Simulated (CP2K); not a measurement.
# C2H4BN (SMILES [H]/N=C1/BC1) at PM3

What is the vertical ionisation energy of C2H4BN at PM3? 

The calculation is run with CP2K 2026.2.

2 further runs of the same task are left out: 1 that didn't finish, 1 set aside as unsound or not needed.

## Step 1: The molecule

C2H4BN has 8 atoms, charge 0, and is taken as a singlet. SMILES: `[H]/N=C1/BC1`. The shape is that of a GFN2-xTB optimisation.

Bond lengths: N1–C2 1.253 Å, C2–B3 1.511 Å, C2–C4 1.498 Å, B3–C4 1.554 Å, N1–H5 1.025 Å, B3–H6 1.154 Å, C4–H7 1.085 Å, C4–H8 1.085 Å. Some angles: N1–C2–B3 154.8°, N1–C2–C4 143.0°, B3–C2–C4 62.2°, C2–B3–C4 58.5°, C2–C4–B3 59.3°, C2–N1–H5 115.5°, C2–B3–H6 152.9°, C4–B3–H6 148.6°, C2–C4–H7 117.3°, C2–C4–H8 117.4°.

## Step 2: Energy and gradient at PM3

File qs.inp:

```
&GLOBAL
  PROJECT qs
  RUN_TYPE ENERGY_FORCE
  PRINT_LEVEL MEDIUM
&END GLOBAL
&FORCE_EVAL
  METHOD Quickstep
  &DFT
    &QS
      METHOD PM3
      EPS_DEFAULT 1.0E-10
      &SE
        &COULOMB
          CUTOFF [angstrom] 50
          RC_RANGE [angstrom] 0
        &END COULOMB
        &EXCHANGE
          CUTOFF [angstrom] 50
          RC_RANGE [angstrom] 0
        &END EXCHANGE
      &END SE
    &END QS
    # isolated system
    &POISSON
      PERIODIC NONE
      POISSON_SOLVER ANALYTIC
    &END POISSON
    &SCF
      SCF_GUESS ATOMIC
      EPS_SCF 1.0E-06
      MAX_SCF 40
      &OT
        MINIMIZER DIIS
        PRECONDITIONER FULL_ALL
      &END OT
      &OUTER_SCF
        EPS_SCF 1.0E-06
        MAX_SCF 10
      &END OUTER_SCF
    &END SCF
    # extra output
    &PRINT
      &MOMENTS
        PERIODIC F
        REFERENCE COM
        MAX_MOMENT 1
      &END MOMENTS
      &MO_CUBES
        NLUMO 3
        NHOMO -1
        WRITE_CUBE F
      &END MO_CUBES
      &HIRSHFELD OFF
      &END HIRSHFELD
    &END PRINT
  &END DFT
  &SUBSYS
    # box in angstrom
    &CELL
      ABC 13.1 13 13.1
      PERIODIC NONE
    &END CELL
    &COORD
      N     -0.670960     1.510480    -0.800880
      C     -0.081780     0.622290    -0.141390
      B      0.919280     0.104870     0.865270
      C     -0.009130    -0.857900     0.074660
      H     -1.388340     1.174520    -1.450890
      H      1.744620     0.246450     1.658710
      H      0.347680    -1.464100    -0.750870
      H     -0.861370    -1.336610     0.545400
    &END COORD
    &TOPOLOGY
      &CENTER_COORDINATES
      &END CENTER_COORDINATES
    &END TOPOLOGY
  &END SUBSYS
  &PRINT
    &FORCES ON
    &END FORCES
  &END PRINT
&END FORCE_EVAL
```

Command:

```bash
$ OMP_NUM_THREADS=1 cp2k.psmp -i qs.inp -o qs.out
```

What it wrote:

```text
CP2K| version string:                                       CP2K version 2026.2
[...]
 GLOBAL| Method name                                                        CP2K
[...]
 GLOBAL| Run type                                                   ENERGY_FORCE
[...]
                             - Atoms:                                          8
[...]
                             - Spherical basis functions:                     20
[...]
 Number of electrons:                                                         20
[...]
     1 OT DIIS     0.15E+00    0.0     0.42723871       -14.8990022349 -1.49E+01
[...]
     9 OT DIIS     0.15E+00    0.0     0.00000075       -18.9867985707 -3.89E-10
  *** SCF run converged in     9 steps ***
  Core-core repulsion energy [eV]:                           1063.48543126865820
  Core Hamiltonian energy [eV]:                              -788.41373983721553
  Two-electron integral energy [eV]:                        -1583.45751109362413
  Electronic energy [eV]:                                   -1580.14249538402760
  Total energy [eV]:                                         -516.65706411536939
  Atomic reference energy [eV]:                               519.11978626283769
  Heat of formation [kcal/mol]:                                56.79172637796682
[...]
 SE_DIPOLE| Moment [Debye]          0.35364273       1.72758657       0.17833742
 SE_DIPOLE| Derivative [a.u.]       0.00000000       0.00000000       0.00000000
 *** WARNING in qs_scf_post_se.F:140 :: Printing of MO cube files not ***
 *** implemented for Semi-Empirical method.                           ***
 ENERGY| Total FORCE_EVAL ( QS ) energy [hartree]            -18.986798570755372
 FORCES| Atomic forces [hartree/bohr]
 FORCES|   Atom     x               y               z               |f|
 FORCES|      1 -2.44132330E-02  5.01926470E-03 -2.35830589E-02   3.43126745E-02
 FORCES|      2  4.18094674E-04 -3.79360777E-02  3.96234796E-03   3.81447375E-02
 FORCES|      3 -9.23631364E-04 -1.25086081E-03 -9.43790240E-04   1.81892487E-03
 FORCES|      4 -7.78744148E-03  3.08735514E-02 -9.78001506E-03   3.33086943E-02
 FORCES|      5  1.77777649E-02  1.01784215E-02  1.58648209E-02   2.59102630E-02
 FORCES|      6  1.06008083E-02  7.45772349E-04  9.96924600E-03   1.45711763E-02
 FORCES|      7  6.03593914E-03 -4.24990331E-03 -1.45917390E-03   7.52485401E-03
 FORCES|      8 -1.70830117E-03 -3.38016806E-03  5.96962324E-03   7.06966976E-03
 FORCES| Sum     3.33066907E-16  1.45716772E-16  1.94289029E-16
 FORCES| Total atomic force                                       4.12207677E-16
[...]
```

It took 0.5 s on 1 thread of Arm Neoverse V2, shared host.

## Step 3: The doublet cation

File mol.inp:

```
&GLOBAL
  PROJECT mol
  RUN_TYPE ENERGY_FORCE
  PRINT_LEVEL MEDIUM
&END
&FORCE_EVAL
  METHOD QS
  &DFT
    CHARGE 1
    MULTIPLICITY 2
    UKS T
    ! Quickstep
    &QS
      METHOD PM3
      EPS_DEFAULT 1.0E-10
      &SE
        &COULOMB
          CUTOFF [angstrom] 50
          RC_RANGE [angstrom] 0
        &END
        &EXCHANGE
          CUTOFF [angstrom] 50
          RC_RANGE [angstrom] 0
        &END
      &END
    &END
    ! cluster boundary conditions
    &POISSON
      PERIODIC NONE
      POISSON_SOLVER ANALYTIC
    &END
    &SCF
      SCF_GUESS ATOMIC
      EPS_SCF 1.0E-06
      MAX_SCF 80
      ADDED_MOS 2
      &DIAGONALIZATION
        ALGORITHM STANDARD
      &END
      &MIXING
        METHOD DIRECT_P_MIXING
        ALPHA 0.4
      &END
    &END
    ! extra output
    &PRINT
      &MOMENTS
        PERIODIC F
        REFERENCE COM
        MAX_MOMENT 1
      &END
      &MO ON
        ENERGIES T
        OCCUPATION_NUMBERS T
        NDIGITS 6
        &EACH
          QS_SCF 0
        &END
        ADD_LAST NUMERIC
      &END
      &HIRSHFELD OFF
      &END
    &END
  &END
  &SUBSYS
    ! vacuum box
    &CELL
      ABC 13.1 13 13.1
      PERIODIC NONE
    &END
    &COORD
      N     -0.670960     1.510480    -0.800880
      C     -0.081780     0.622290    -0.141390
      B      0.919280     0.104870     0.865270
      C     -0.009130    -0.857900     0.074660
      H     -1.388340     1.174520    -1.450890
      H      1.744620     0.246450     1.658710
      H      0.347680    -1.464100    -0.750870
      H     -0.861370    -1.336610     0.545400
    &END
    &TOPOLOGY
      &CENTER_COORDINATES
      &END
    &END
  &END
  ! extra output
  &PRINT
    &FORCES ON
    &END
  &END
&END
```

Command:

```bash
$ OMP_NUM_THREADS=1 cp2k.psmp mol.inp > mol.out
```

What it wrote:

```text
CP2K| version string:                                       CP2K version 2026.2
[...]
 GLOBAL| Method name                                                        CP2K
[...]
 GLOBAL| Run type                                                   ENERGY_FORCE
[...]
                             - Atoms:                                          8
[...]
                             - Spherical basis functions:                     20
[...]
 Number of electrons:                                                         10
[...]
     1 P_Mix/Diag. 0.40E+00    0.0     0.34450443       -13.0743736001 -1.31E+01
[...]
    26 DIIS/Diag.  0.10E-06    0.0     0.00000096       -18.6585238879 -1.19E-12
  *** SCF run converged in    26 steps ***
  Core-core repulsion energy [eV]:                           1063.48543126865820
  Core Hamiltonian energy [eV]:                              -755.91161017833986
  Two-electron integral energy [eV]:                        -1630.59615359918121
  Electronic energy [eV]:                                   -1571.20968697793069
  Total energy [eV]:                                         -507.72425570927231
  Atomic reference energy [eV]:                               519.11978626283769
  Heat of formation [kcal/mol]:                               262.78719822094092
[...]
 SE_DIPOLE| Moment [Debye]          0.91068018      -0.54499903       0.94617576
 SE_DIPOLE| Derivative [a.u.]       0.00000000       0.00000000       0.00000000
 ENERGY| Total FORCE_EVAL ( QS ) energy [hartree]            -18.658523887860582
 FORCES| Atomic forces [hartree/bohr]
 FORCES|   Atom     x               y               z               |f|
 FORCES|      1 -1.16521796E-02 -7.96444462E-02 -2.28771655E-03   8.05248083E-02
 FORCES|      2 -3.69871823E-02  5.90932944E-02 -4.17484973E-02   8.12588833E-02
 FORCES|      3  1.59628377E-02 -3.00275497E-02  1.81000056E-02   3.85237087E-02
 FORCES|      4  1.09560076E-02  1.74803599E-02  9.06695876E-03   2.25345696E-02
 FORCES|      5  1.40951518E-02  3.87091853E-02  9.28604305E-03   4.22291952E-02
 FORCES|      6  1.05389875E-02  3.19802865E-03  9.67704563E-03   1.46609296E-02
 FORCES|      7  4.19019378E-03 -5.04325181E-03 -6.69770446E-03   9.37290551E-03
 FORCES|      8 -7.10381656E-03 -3.76562052E-03  4.60386525E-03   9.26497074E-03
 FORCES| Sum     3.33066907E-16  4.78783679E-16 -6.66133815E-16
 FORCES| Total atomic force                                       8.85382197E-16
[...]
```

It took 0.26 s on 1 thread of Arm Neoverse V2, shared host.

## Step 4: Outcome

At PM3:

```
                                                 quantity           value
                             singlet C2H4BN: total energy    -18.98680 Eh
                            singlet C2H4BN: dipole moment          1.77 D
singlet C2H4BN: heat of formation at this unrelaxed shape   56.8 kcal/mol
                 singlet C2H4BN: largest force on an atom      1.961 eV/Å
                             doublet cation: total energy    -18.65852 Eh
       doublet cation: HOMO energy (highest over α and β)       -16.54 eV
        doublet cation: LUMO energy (lowest over α and β)        -8.44 eV
doublet cation: heat of formation at this unrelaxed shape  262.8 kcal/mol
                 doublet cation: largest force on an atom      4.178 eV/Å
       vertical ionisation energy (to the doublet cation)        8.933 eV
```

**Reading.** The vertical ionisation energy comes to 8.93 eV (862 kJ/mol). The largest force (singlet C2H4BN) is 1.96 eV/Å: the shape isn't a stationary point for this species at this level.
